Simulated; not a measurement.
# K2Cd6Re (element-swapped structure): how the settings move a single-point run

Aim: see which settings change the result for K2Cd6Re (element-swapped structure), by how much, and at what cost.

Computed with an electronic-structure code (reference: DFT PBE, plane waves, PAW, scalar-relativistic, no spin polarisation, unless a step's input says otherwise).

## 1. The system as given

Symmetry: P-3m1, No. 164, trigonal system. Conventional cell: a = 6.765 Å, b = 6.765 Å, c = 5.271 Å, α = 90.00°, β = 90.00°, γ = 120.00°. Around Re (site symmetry -3m) lie 6 Cd at 2.26 Å. Cd (site symmetry m) is surrounded by 1 Re at 2.26 Å. K (site symmetry 3m) has 12 Cd at 3.20 to 3.42 Å as nearest neighbours.

Coordinates:

```xyz
9
Lattice="3.3823 5.8583 0.0000 -3.3823 5.8583 0.0000 0.0000 0.0000 5.2711" Properties=species:S:1:pos:R:3 pbc="T T T"
Re    0.0000    0.0000    0.0000
Cd   -1.7314    6.8114    1.2118
Cd    1.7314    6.8114    1.2118
Cd    0.0000    9.8103    1.2118
Cd    0.0000    1.9063    4.0593
Cd   -1.7314    4.9051    4.0593
Cd    1.7314    4.9051    4.0593
K    -0.0003    3.9057    1.5576
K     0.0003    7.8108    3.7135
```

## 2. Baseline

Contents of input.yaml:

```yaml
crystal:
  lattice:
    - [3.382281, 5.85828, 0.0]
    - [-3.382281, 5.85828, 0.0]
    - [0.0, 0.0, 5.271118]
  atoms:
    - { symbol: Re, position: [0.0, 0.0, 0.0] }
    - { symbol: Cd, position: [0.3254, 0.8373, 0.2299] }
    - { symbol: Cd, position: [0.8373, 0.3254, 0.2299] }
    - { symbol: Cd, position: [0.8373, 0.8373, 0.2299] }
    - { symbol: Cd, position: [0.1627, 0.1627, 0.7701] }
    - { symbol: Cd, position: [0.1627, 0.6746, 0.7701] }
    - { symbol: Cd, position: [0.6746, 0.1627, 0.7701] }
    - { symbol: K, position: [0.3333, 0.3334, 0.2955] }
    - { symbol: K, position: [0.6667, 0.6666, 0.7045] }
  symmetry: { tolerance: 0.0003 }
kpoints:
  mp_grid: { grid: [3, 3, 4], shift: [0, 0, 0] }
magnetization:
  spin_polarized: false
scf:
  occupations: { method: fermi_dirac }
hamiltonian:
  pseudopotentials: { kind: paw }
  xc: pbe
basis:
  ecutwfc: 420
output:
  forces: true
  stress: true
  eigenvalues: true
```

On the command line:

```sh
dft run input.yaml --threads 1 --pin off --max-ram 2560MiB --backend cpu --events-out ev --progress --plain --runs-dir out
```

What it wrote, cut to the lines that bear on the results:

```text
Warning: the atoms were moved onto the symmetric positions of the space group found under crystal.symmetry.tolerance 3.0e-4 (fractional; no operation is sought that the atoms, as they stand in a round, miss by more than twice it, and no atom is moved by as much as it), and the run uses [...]
Warning: RAYON_NUM_THREADS=1 ignored (pool sized by the plan → 1); use --threads N
[...]
Pseudopotentials: kind: paw
Pseudopotential: Re, paw, valence charge 15, recommended cutoff 420 eV (normal), Re.paw
Pseudopotential: Cd, paw, valence charge 20, recommended cutoff 420 eV (normal), Cd.paw
Pseudopotential: K, paw, valence charge 9, recommended cutoff 420 eV (normal), K.paw
Functional definition: PBE
[...]
Crystal: 9 atoms, lattice volume = 208.888 Å³
Basis set: ecut = 420 eV, 4085 PW (Γ), exchange–correlation on 96×96×72 points (8 copies of the dense FFT grid, shifted against one another)
Bands: 92, of which v1, the nominal top of the filled ones, is band 77 counted from 1 (76 counted from 0)
Symmetry: 12 space group operations
Space group: P-3m1 (ITA 164), of the structure as read, at distance tolerance 1.8e-3 Å
k-points: 10 of 36
[...]
SCF iter   1: F=—  HF=-63459.387914 eV  |F-HF|=—  |Δ(HF+E_count)|=         —  Δρ=1.13e-2  dr2=7.01e-1  ethr=1.77e-3  ⟨swp⟩=6.2  Hψ=3220  notcnv=0  defer=12
[...]
SCF iter   8: F=-63459.318367 eV  HF=-63459.318367 eV  |F-HF|=2.91e-11  |Δ(HF+E_count)|=   3.89e-8  Δρ=3.43e-6  dr2=3.53e-8  ethr=6.54e-11  ⟨swp⟩=9.5  Hψ=4018  notcnv=0
[...]
SCF converged after 8 iterations
Free energy (F): -63459.318367 eV
[...]
E sigma→0 (E₀):  -63459.277737 eV
Entropy (-TS):   -0.081262 eV (-9.029 meV/atom)
Fermi energy:    12.399465 eV
[...]
--- Forces (eV/Å), atoms counted from 1 ---
  atom   1  Re     0.00000000     0.00000000     0.00000000
  atom   2  Cd     5.24591893     3.02873271     3.72735364
  atom   3  Cd    -5.24591893     3.02873271     3.72735364
  atom   4  Cd     0.00000000    -6.05746542     3.72735364
  atom   5  Cd    -0.00000000     6.05746542    -3.72735364
  atom   6  Cd     5.24591893    -3.02873271    -3.72735364
  atom   7  Cd    -5.24591893    -3.02873271    -3.72735364
  atom   8  K     -0.00000000    -0.00000000    -0.86608860
[...]
--- Stress (GPa, compression-positive) ---
       29.859123       0.000000       0.000000
       -0.000000      29.859123      -0.000000
        0.000000      -0.000000      30.506050
  P = ⅓ Tr σ = 30.0748 GPa (300.748 kbar)
--- Band table (eV; the first three rows and the last of 10) ---
[...]
```

Run time: 12 s. Hardware: 1 thread of Arm Neoverse V1, shared host; peak memory 0.53 GiB.

## 3. Changing settings: occupations.method methfessel_paxton, occupations.width 0.01, xc rpbe

Edit input.yaml of step 2 so:

```diff
@@ -21,6 +21,6 @@
 scf:
-  occupations: { method: fermi_dirac }
+  occupations: { method: methfessel_paxton, width: 0.01 }
 hamiltonian:
   pseudopotentials: { kind: paw }
-  xc: pbe
+  xc: rpbe
 basis:
```

On the command line:

```sh
dft run input.yaml --threads 1 --pin off --max-ram 2560MiB --backend cpu --events-out ev --progress --plain --runs-dir out
```

What it wrote, cut to the lines that bear on the results:

```text
Warning: the atoms were moved onto the symmetric positions of the space group found under crystal.symmetry.tolerance 3.0e-4 (fractional; no operation is sought that the atoms, as they stand in a round, miss by more than twice it, and no atom is moved by as much as it), and the run uses [...]
Warning: RAYON_NUM_THREADS=1 ignored (pool sized by the plan → 1); use --threads N
[...]
[... 4 set-up lines as earlier in the session ...]
Functional definition: RPBE
[...]
Crystal: 9 atoms, lattice volume = 208.888 Å³
Basis set: ecut = 420 eV, 4085 PW (Γ), exchange–correlation on 96×96×72 points (8 copies of the dense FFT grid, shifted against one another)
Bands: 92, of which v1, the nominal top of the filled ones, is band 77 counted from 1 (76 counted from 0)
[... 1 set-up line as earlier in the session ...]
[...]
SCF converged after 7 iterations
Stability not checked: this state was not tested for a lower state beside it, because cold or Methfessel-Paxton smearing, or corrected tetrahedra, fill the levels in a way that the test cannot read (fill_not_monotonic; see scf.lower_state_search)
Free energy (F): -63529.482883 eV
[...]
E sigma→0 (E₀):  -63529.482765 eV
Entropy (-TS):   -0.000470 eV (-0.052 meV/atom)
Fermi energy:    12.582393 eV
[...]
--- Forces (eV/Å), atoms counted from 1 ---
  atom   1  Re     0.00000000     0.00000000     0.00000000
  atom   2  Cd     5.36938547     3.10001615     3.80213964
  atom   3  Cd    -5.36938547     3.10001615     3.80213964
  atom   4  Cd     0.00000000    -6.20003230     3.80213964
  atom   5  Cd    -0.00000000     6.20003230    -3.80213964
  atom   6  Cd     5.36938547    -3.10001615    -3.80213964
  atom   7  Cd    -5.36938547    -3.10001615    -3.80213964
  atom   8  K     -0.00000000    -0.00000000    -0.89525620
[...]
--- Stress (GPa, compression-positive) ---
       32.326440       0.000000       0.000000
       -0.000000      32.326440      -0.000000
        0.000000      -0.000000      33.156313
  P = ⅓ Tr σ = 32.6031 GPa (326.031 kbar)
--- Band table (eV; the first three rows and the last of 10) ---
[...]
```

Wall time 11 s (1 thread of Arm Neoverse V1, shared host); peak memory 0.53 GiB.

Total energies don't compare across a change of functional; the pressure goes from 30.1 to 32.6 GPa and the largest force goes from 7.11 to 7.27 eV/Å. The smearing changed too.

## 4. A further run, with the input changed

Edit input.yaml of step 2 so:

```diff
@@ -31 +31,6 @@
   eigenvalues: true
+  write_density: true
+  write_potential: true
+  elf: true
+  volumetric_format: npy
+total_charge: 1
```

On the command line:

```sh
dft run input.yaml --threads 1 --pin off --max-ram 2560MiB --backend cpu --events-out ev --progress --plain --runs-dir out
```

What it wrote, cut to the lines that bear on the results:

```text
Warning: the atoms were moved onto the symmetric positions of the space group found under crystal.symmetry.tolerance 3.0e-4 (fractional; no operation is sought that the atoms, as they stand in a round, miss by more than twice it, and no atom is moved by as much as it), and the run uses [...]
Warning: RAYON_NUM_THREADS=1 ignored (pool sized by the plan → 1); use --threads N
[...]
[... 5 set-up lines as earlier in the session ...]
[...]
Crystal: 9 atoms, lattice volume = 208.888 Å³
Basis set: ecut = 420 eV, 4085 PW (Γ), exchange–correlation on 96×96×72 points (8 copies of the dense FFT grid, shifted against one another)
Bands: 92, of which v1, the nominal top of the filled ones, is band 76 counted from 1 (75 counted from 0)
[... 1 set-up line as earlier in the session ...]
[...]
SCF iter   9: F=-63471.531230 eV  HF=-63471.531230 eV  |F-HF|=9.47e-9  |Δ(HF+E_count)|=   4.55e-7  Δρ=5.45e-6  dr2=8.21e-8  ethr=6.58e-11  ⟨swp⟩=14.7  Hψ=6506  notcnv=0
[...]
SCF converged after 9 iterations
Free energy (F): -63471.531230 eV
[...]
E sigma→0 (E₀):  -63471.469686 eV
Entropy (-TS):   -0.123089 eV (-13.677 meV/atom)
Fermi energy:    12.048643 eV
[...]
--- Forces (eV/Å), atoms counted from 1 ---
  atom   1  Re    -0.00000000     0.00000000     0.00000000
  atom   2  Cd     5.13001872     2.96181769     3.69018330
  atom   3  Cd    -5.13001872     2.96181769     3.69018330
  atom   4  Cd     0.00000000    -5.92363538     3.69018330
  atom   5  Cd    -0.00000000     5.92363538    -3.69018330
  atom   6  Cd     5.13001872    -2.96181769    -3.69018330
  atom   7  Cd    -5.13001872    -2.96181769    -3.69018330
  atom   8  K     -0.00000000    -0.00000000    -0.79594301
[...]
--- Stress (GPa, compression-positive) ---
       31.415984       0.000000       0.000000
       -0.000000      31.415984      -0.000000
        0.000000      -0.000000      30.773267
  P = ⅓ Tr σ = 31.2017 GPa (312.017 kbar)
--- Band table (eV; the first three rows and the last of 10) ---
[...]
```

Run time: 18 s. Hardware: 1 thread of Arm Neoverse V1, shared host; peak memory 0.53 GiB.

## 5. A look at that input

The run converged and reported no error, with warnings (structure snapped to symmetry). Its log warns: «the atoms were moved onto the symmetric positions of the space group found under crystal.symmetry.tolerance 3.0e-4 (fractional; no operation is sought that the atoms ...»

In the input, total_charge is 1. The net charge is not the one intended, so the run treats another number of electrons.

The way back: delete total_charge (the default then holds).

Total energies don't compare across a change of charge; the pressure goes from 30.1 to 31.2 GPa and the largest force goes from 7.11 to 6.98 eV/Å. A charged periodic cell is neutralised by a uniform background, so its energy and pressure also depend on the cell's size.

## 6. Changed: mp_grid.shift [0.5, 0.5, 0.5], occupations.method tetrahedron, dr2_threshold 1.0e-06

Edit input.yaml of step 2 so:

```diff
@@ -17,3 +17,3 @@
 kpoints:
-  mp_grid: { grid: [3, 3, 4], shift: [0, 0, 0] }
+  mp_grid: { grid: [3, 3, 4], shift: [0.5, 0.5, 0.5] }
 magnetization:
@@ -21,3 +21,4 @@
 scf:
-  occupations: { method: fermi_dirac }
+  occupations: { method: tetrahedron }
+  convergence: { dr2_threshold: 1.0e-06 }
 hamiltonian:
```

On the command line:

```sh
dft run input.yaml --threads 1 --pin off --max-ram 2560MiB --backend cpu --events-out ev --progress --plain --runs-dir out
```

What it wrote, cut to the lines that bear on the results:

```text
Warning: output.forces, output.stress, relax.cell or npt_langevin: where a Kohn–Sham band that disperses or a degenerate level is filled in part under the method tetrahedron, the forces or the stress that this run publishes need not agree with its energy (scf.occupations.method in the [...]
Warning: the atoms were moved onto the symmetric positions of the space group found under crystal.symmetry.tolerance 3.0e-4 (fractional; no operation is sought that the atoms, as they stand in a round, miss by more than twice it, and no atom is moved by as much as it), and the run uses [...]
Warning: crystal.symmetry: narrowed to the stabiliser of the k-point mesh — unitary ops 12 → 4; excluded 8 operations that carry a point of the 3×3×4 mesh (shift [0.5, 0.5, 0.5]) off the mesh (the run samples exactly the mesh kpoints.mp_grid names, as under crystal.symmetry.detect: false, [...]
Warning: scf.convergence.dr2_threshold = 1e-6 eV is looser than this run's default, which is 1e-7 eV or tighter. The error in the forces grows as the threshold's square root, so leave the key out unless less accurate forces are enough
Warning: output.stress: scf.convergence.dr2_threshold = 1e-6 eV is looser than the 9e-10 eV advised for a printed stress (1e-10 eV for each atom of the cell: 9). What an SCF threshold leaves in a stress goes as its square root, and in the free energy as the threshold itself, and one [...]
Warning: RAYON_NUM_THREADS=1 ignored (pool sized by the plan → 1); use --threads N
[...]
Basis set: ecut = 420 eV, 4085 PW (Γ), exchange–correlation on 96×96×72 points (8 copies of the dense FFT grid, shifted against one another)
Bands: 94, of which v1, the nominal top of the filled ones, is band 77 counted from 1 (76 counted from 0)
Symmetry: 4 space group operations
k-points: 12 of 36
[...]
SCF iter   1: F=—  HF=-63459.405812 eV  |F-HF|=—  |Δ(HF+E_count)|=         —  Δρ=1.14e-2  dr2=6.72e-1  ethr=1.77e-3  ⟨swp⟩=6.0  Hψ=4019  notcnv=0  defer=17
[...]
SCF iter   8: F=-63459.334725 eV  HF=-63459.334725 eV  |F-HF|=1.69e-7  |Δ(HF+E_count)|=   5.08e-7  Δρ=6.58e-6  dr2=2.74e-7  ethr=6.54e-10  ⟨swp⟩=7.4  Hψ=4368  notcnv=0
[...]
SCF converged after 8 iterations
Stability not checked: this state was not tested for a lower state beside it, because cold or Methfessel-Paxton smearing, or corrected tetrahedra, fill the levels in a way that the test cannot read (fill_not_monotonic; see scf.lower_state_search)
Free energy (F): -63459.334725 eV
[...]
E sigma→0 (E₀):  -63459.334725 eV
Entropy (-TS):   0.000373 eV (0.041 meV/atom)
Fermi energy:    12.363479 eV
[...]
--- Forces (eV/Å), atoms counted from 1 ---
  atom   1  Re     0.00000000     0.00000000     0.00000000
  atom   2  Cd     5.20988587     3.04035446     3.73846608
  atom   3  Cd    -5.20988587     3.04035446     3.73846608
  atom   4  Cd     0.00000000    -6.05011808     3.72712895
  atom   5  Cd     0.00000000     6.05011808    -3.72712895
  atom   6  Cd     5.20988587    -3.04035446    -3.73846608
  atom   7  Cd    -5.20988587    -3.04035446    -3.73846608
  atom   8  K      0.00000000    -0.00084816    -0.86085369
[...]
--- Stress (GPa, compression-positive) ---
       29.756198       0.000000       0.000000
        0.000000      30.195536       0.025683
        0.000000       0.025683      30.149262
  P = ⅓ Tr σ = 30.0337 GPa (300.337 kbar)
--- Band table (eV; the first three rows and the last of 12) ---
[...]
```

It took 14 s on 1 thread of Arm Neoverse V1, shared host; peak memory 0.55 GiB.

Changing the k-point mesh, smearing and convergence setting moves the energy by -6.3 meV/atom (σ→0 values). More than one kind of setting changed, and this run alone doesn't tell their shares apart.

## 7. A further run, with the input changed

Edit input.yaml of step 2 so:

```diff
@@ -22,2 +22,3 @@
   occupations: { method: fermi_dirac }
+  convergence: { dr2_threshold: 1.0e-05 }
 hamiltonian:
@@ -26,3 +27,3 @@
 basis:
-  ecutwfc: 420
+  ecutwfc: "22.0 Ry"
 output:
@@ -31 +32,2 @@
   eigenvalues: true
+total_charge: 1
```

On the command line:

```sh
dft run input.yaml --threads 1 --pin off --max-ram 2560MiB --backend cpu --events-out ev --progress --plain --runs-dir out
```

What it wrote, cut to the lines that bear on the results:

```text
Warning: the atoms were moved onto the symmetric positions of the space group found under crystal.symmetry.tolerance 3.0e-4 (fractional; no operation is sought that the atoms, as they stand in a round, miss by more than twice it, and no atom is moved by as much as it), and the run uses [...]
Warning: basis.ecutwfc = 299.325248705868 eV is below the records' recommended 420 eV, and the density's cutoff is lower with it unless basis.ecutrho_ratio is high enough to keep the records' density cutoff: compare with a run at a higher cutoff
Warning: scf.convergence.dr2_threshold = 1e-5 eV is looser than this run's default, which is 1e-7 eV or tighter. The error in the forces grows as the threshold's square root, so leave the key out unless less accurate forces are enough
Warning: output.stress: scf.convergence.dr2_threshold = 1e-5 eV is looser than the 9e-10 eV advised for a printed stress (1e-10 eV for each atom of the cell: 9). What an SCF threshold leaves in a stress goes as its square root, and in the free energy as the threshold itself, and one [...]
Warning: RAYON_NUM_THREADS=1 ignored (pool sized by the plan → 1); use --threads N
[...]
[... 3 set-up lines as earlier in the session ...]
[...]
Bands: 92, of which v1, the nominal top of the filled ones, is band 76 counted from 1 (75 counted from 0)
[... 2 set-up lines as earlier in the session ...]
k-points: 10 of 36
[...]
SCF iter   1: F=—  HF=-63471.668276 eV  |F-HF|=—  |Δ(HF+E_count)|=         —  Δρ=3.67e-2  dr2=4.02e0  ethr=1.77e-3  ⟨swp⟩=5.9  Hψ=3126  notcnv=0  defer=18
[...]
SCF iter   7: F=-63470.590994 eV  HF=-63470.590994 eV  |F-HF|=8.75e-7  |Δ(HF+E_count)|=   1.05e-5  Δρ=4.98e-5  dr2=6.97e-6  ethr=6.58e-9  ⟨swp⟩=8.2  Hψ=4370  notcnv=0
[...]
SCF converged after 7 iterations
Free energy (F): -63470.590994 eV
[...]
E sigma→0 (E₀):  -63470.529530 eV
Entropy (-TS):   -0.122928 eV (-13.659 meV/atom)
Fermi energy:    12.052744 eV
[...]
--- Forces (eV/Å), atoms counted from 1 ---
  atom   1  Re    -0.00000000     0.00000000     0.00000000
  atom   2  Cd     5.11711554     2.95436804     3.67455384
  atom   3  Cd    -5.11711554     2.95436804     3.67455384
  atom   4  Cd     0.00000000    -5.90873607     3.67455384
  atom   5  Cd    -0.00000000     5.90873607    -3.67455384
  atom   6  Cd     5.11711554    -2.95436804    -3.67455384
  atom   7  Cd    -5.11711554    -2.95436804    -3.67455384
  atom   8  K     -0.00000000    -0.00000000    -0.79805124
[...]
--- Stress (GPa, compression-positive) ---
       31.372122       0.000000       0.000000
       -0.000000      31.372122      -0.000000
        0.000000      -0.000000      30.606656
  P = ⅓ Tr σ = 31.1170 GPa (311.170 kbar)
--- Band table (eV; the first three rows and the last of 10) ---
[...]
```

Run time: 9.2 s. Hardware: 1 thread of Arm Neoverse V1, shared host; peak memory 0.44 GiB.

## 8. A look at that input

The run converged and reported no error, with warnings (cutoff below recommended, force scf threshold loose, stress scf threshold loose). Its log warns: «the atoms were moved onto the symmetric positions of the space group found under crystal.symmetry.tolerance 3.0e-4 (fractional; no operation is sought that the atoms ...»

In the input, total_charge is 1. With this charge the calculation describes a differently charged system.

To undo it: delete total_charge (the default then holds).

A change of charge puts the total energy on another scale; the pressure goes from 30.1 to 31.1 GPa and the largest force goes from 7.11 to 6.96 eV/Å. The cutoff changed too. The cutoff is under what these potentials recommend, as the log warns, so basis error is mixed in.

## 9. Side by side

```tsv
run	ending	energy change	pressure (GPa)	gap (eV)	force (eV/Å)	cycles	time
reference	converged	0	30.1	0.00	7.11	8	12 s
1: occupations.method methfessel_paxton, occupations.width 0.01, xc rpbe	converged	not comparable	32.6	0.00	7.27	7	11 s
2: total_charge 1	converged	not comparable	31.2	0.00	6.98	9	18 s
3: mp_grid.shift [0.5, 0.5, 0.5], occupations.method tetrahedron, dr2_threshold 1.0e-06	converged	-6.3 meV/atom (σ→0)	30.0	0.00	7.11	8	14 s
4: dr2_threshold 1.0e-05, ecutwfc 22.0 Ry, total_charge 1	converged	not comparable	31.1	0.00	6.96	7	9.2 s
```

Times don't compare one to one where runs were asked for different outputs or read a saved state (see the inputs); cycles may leave out searches for a lower state.

Residual by cycle in the longest SCF loop of each run; runs are numbered as in the table. The quantity is the density residual dr2, in eV.

```tsv
cycle	reference	run 1	run 2	run 3	run 4
1	0.701	0.358	4.44	0.672	4.02
2	0.212	0.0738	1.01	0.0265	1.06
3	0.00146	0.00129	0.157	0.00719	0.128
4	2.1e-4	2.8e-4	0.0148	6.4e-4	0.0146
5	4.0e-5	1.5e-5	0.00189	1.4e-4	0.00134
6	5.0e-6	1.2e-6	2.1e-4	1.3e-5	1.3e-4
7	3.6e-7	3.9e-8	9.4e-6	1.7e-6	7.0e-6
8	3.5e-8	-	8.7e-7	2.7e-7	-
9	-	-	8.2e-8	-	-
```

What this shows: «mp_grid.shift [0.5, 0.5, 0.5], occupations.method tetrahedron, dr2_threshold 1.0e-06» moves the energy by -6.3 meV/atom. Run 4 ran under the cutoff that the potentials recommend, as the log warns, so basis error is mixed into its values. The structure is not at rest: the sound run finds 30 GPa, so these are no properties of the relaxed crystal. 

The reference is no final answer either: it is run without spin, though an odd electron count or open d shells could carry moments; its mesh is coarse for a cell with so small a gap or none; the structure is made up and not relaxed.
